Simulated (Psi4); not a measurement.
# HF/3-21G run of SiHBr (SMILES [SiH]Br)

What is the vertical ionisation energy of SiHBr at HF/3-21G? 

The results are computed with Psi4 1.11.

**1. The structure to begin with**

The species is SiHBr (3 atoms), meant as a singlet with charge 0. As SMILES, `[SiH]Br`. The shape is that of a PBE0-D4/def2-TZVP optimisation.

Bond lengths: Si1–Br2 2.245 Å, Si1–H3 1.527 Å. Angles: Br2–Si1–H3 94.0°.

**2. A single-point energy at HF/3-21G**

Contents of calc.in:

```
memory 1600 MB

molecule molecule1 {
  Si    -1.18051191     0.98624806    -0.55954791
  Br     2.53393376     0.75872504     1.47663199
  H     -1.37401987    -1.86761633    -0.94221745
  units au
  symmetry c1
  no_reorient
  no_com
}

set {
  basis 3-21G
  puream true
  e_convergence 1e-09
  d_convergence 1e-08
  scf_type pk
}

energy("scf")
```

The run is started by

```bash
$ psi4 -i calc.in -o calc.out -n 1
```

calc.out, shortened:

```text
[...]
  Running in c1 symmetry.
[...]
  Nuclear repulsion =  126.973584238758733
[...]
  Multiplicity = 1
[...]
  Nalpha       = 25
  Nbeta        = 25
[...]
    Number of basis functions: 37
[...]
   @RHF iter   1: -2847.93959093083731   -1.88211e+00   9.95673e-03 ADIIS/DIIS
[...]
   @RHF iter  10: -2848.00963140054137    4.54747e-13   2.93245e-09 DIIS
[...]
    Orbital Energies [Eh]
    ---------------------
    Doubly Occupied:
       1A   -486.766536     2A    -68.358219     3A    -64.775648
       4A    -57.963359     5A    -57.962368     6A    -57.962001
       7A     -9.772292     8A     -7.352003     9A     -7.345860
      10A     -7.343487    11A     -6.165707    12A     -4.257011
      13A     -4.255943    14A     -4.254366    15A     -3.080161
      16A     -3.078544    17A     -3.075773    18A     -3.069960
      19A     -3.069707    20A     -1.016376    21A     -0.677458
      22A     -0.482818    23A     -0.426694    24A     -0.425708
      25A     -0.345336
[...]
  @RHF Final Energy: -2848.00963140054137
   => Energetics <=
    Nuclear Repulsion Energy =            126.9735842387587326
    One-Electron Energy =               -4223.3997629465593491
    Two-Electron Energy =                1248.4165473072594068
    Total Energy =                      -2848.0096314005409113
[...]
 Multipole Moments:
 ------------------------------------------------------------------------------------
     Multipole            Electronic (a.u.)      Nuclear  (a.u.)        Total (a.u.)
 ------------------------------------------------------------------------------------
 L = 1.  Multiply by 2.5417464519 to convert [e a0] to [Debye]
 Dipole X            :        -71.4497101           70.7864950           -0.6632151
 Dipole Y            :        -38.6679506           38.4952329           -0.1727177
 Dipole Z            :        -43.2903831           42.9062315           -0.3841516
 Magnitude           :                                                    0.7856578
[...]
```

Wall time 2.7 s (1 thread of Intel Xeon Platinum 8259CL at 2.50GHz (Skylake/Cascade Lake), shared host); peak memory 0.2 GiB.

**3. The doublet cation: energy and gradient at UHF/3-21G**

Contents of brhsi.xyz:

```xyz
3
BrHSi
Si    -0.624700     0.521900    -0.296100
Br     1.340900     0.401500     0.781400
H     -0.727100    -0.988300    -0.498600
```

Contents of job.py:

```python
import psi4

psi4.set_memory('1600 MB')
psi4.set_num_threads(1)
psi4.core.set_output_file('output.dat', False)

with open('brhsi.xyz') as f:
    atoms = ''.join(f.readlines()[2:])
geom = psi4.geometry('1 2\n' + atoms + 'symmetry c1')

options = {'basis': '3-21G', 'reference': 'uhf', 'puream': True, 'e_convergence': 1e-09, 'd_convergence': 1e-08, 'scf_type': 'pk', 'maxiter': 200}
psi4.set_options(options)

energy_value, wavefunction = psi4.gradient('scf', return_wfn=True)
psi4.oeprop(wavefunction, 'MULLIKEN_CHARGES', 'LOWDIN_CHARGES', 'DIPOLE')
print('gradient / Eh bohr^-1')
print(energy_value.np.round(6))
print(f'energy = {wavefunction.energy():.10f} Eh')
```

The run is started by

```bash
$ python job.py
```

output.dat, shortened:

```text
[...]
  Running in c1 symmetry.
[...]
  Nuclear repulsion =  126.973584171130398
[...]
  Multiplicity = 2
[...]
  Nalpha       = 25
  Nbeta        = 24
[...]
    Number of basis functions: 37
[...]
   @UHF iter   1: -2847.56390498599967   -1.50642e+00   1.11782e-02 DIIS/ADIIS
[...]
   @UHF iter  16: -2847.68717361453673   -5.00222e-12   8.33221e-09 DIIS
[...]
   @S^2 Observed:                7.691540915E-01
[...]
  @UHF Final Energy: -2847.68717361453673
   => Energetics <=
    Nuclear Repulsion Energy =            126.9735841711303976
    One-Electron Energy =               -4210.1564032504920760
    Two-Electron Energy =                1235.4956454648245199
    Total Energy =                      -2847.6871736145371869
  UHF NO Occupations:
  HONO-2 :   23  A 1.9968225
  HONO-1 :   24  A 1.9941593
[...]
  -Total Gradient:
     Atom            X                  Y                   Z
    ------   -----------------  -----------------  -----------------
       1       -0.013610180593     0.025716892803     0.000000000000
       2       -0.007029756604    -0.014514496312     0.000000000000
       3        0.020639937207    -0.011202396495    -0.000000000000
[...]
 Multipole Moments:
 ------------------------------------------------------------------------------------
     Multipole            Electronic (a.u.)      Nuclear  (a.u.)        Total (a.u.)
 ------------------------------------------------------------------------------------
 L = 1.  Multiply by 2.5417464519 to convert [e a0] to [Debye]
 Dipole X            :          3.8590740           -6.8355258           -2.9764519
 Dipole Y            :          1.2354858           -1.1682352            0.0672506
 Dipole Z            :          0.0000000            0.0000000            0.0000000
 Magnitude           :                                                    2.9772115
[...]
  Mulliken Charges: (a.u.)
   Center  Symbol    Alpha    Beta     Spin     Total
       1    SI     6.78787  6.18662  0.60125  1.02551
       2    BR    17.60374 17.42437  0.17937 -0.02812
       3     H     0.60839  0.38901  0.21938  0.00260
   Total alpha = 25.00000, Total beta = 24.00000, Total charge =  1.00000
  Lowdin Charges: (a.u.)
   Center  Symbol    Alpha    Beta     Spin     Total
       1    SI     6.91961  6.25725  0.66236  0.82315
       2    BR    17.51116 17.33706  0.17409  0.15178
       3     H     0.56924  0.40569  0.16355  0.02507
[...]
```

Standard output:

```text
gradient / Eh bohr^-1
[[-0.01361   0.025717  0.      ]
 [-0.00703  -0.014514  0.      ]
 [ 0.02064  -0.011202 -0.      ]]
energy = -2847.6871736145 Eh
```

Wall time 4.2 s (1 thread of Intel Xeon Platinum 8259CL at 2.50GHz (Skylake/Cascade Lake), shared host); peak memory 0.2 GiB.

**4. Outcome**

Level: HF/3-21G.

| quantity | value |
| --- | --- |
| singlet SiHBr: total energy | -2848.00963 Eh |
| singlet SiHBr: dipole moment | 2.00 D |
| singlet SiHBr: HOMO energy | -9.40 eV |
| singlet SiHBr: LUMO energy | -0.18 eV |
| singlet SiHBr: HOMO–LUMO gap | 9.21 eV |
| doublet cation: total energy | -2847.68717 Eh |
| doublet cation: HOMO energy (highest over α and β) | -17.31 eV |
| doublet cation: LUMO energy (lowest over α and β) | -8.12 eV |
| doublet cation: ⟨S²⟩ | 0.769 |
| doublet cation: largest force on an atom | 1.496 eV/Å |
| vertical ionisation energy (to the doublet cation) | 8.775 eV |

**Reading.** Removing an electron at fixed nuclei costs 8.77 eV (847 kJ/mol). −ε(HOMO) before ionisation, 9.40 eV, is 0.62 eV above this ionisation energy. Mulliken charges (doublet cation) run from -0.03 on Br2 to +1.03 on Si1; they depend strongly on the basis.
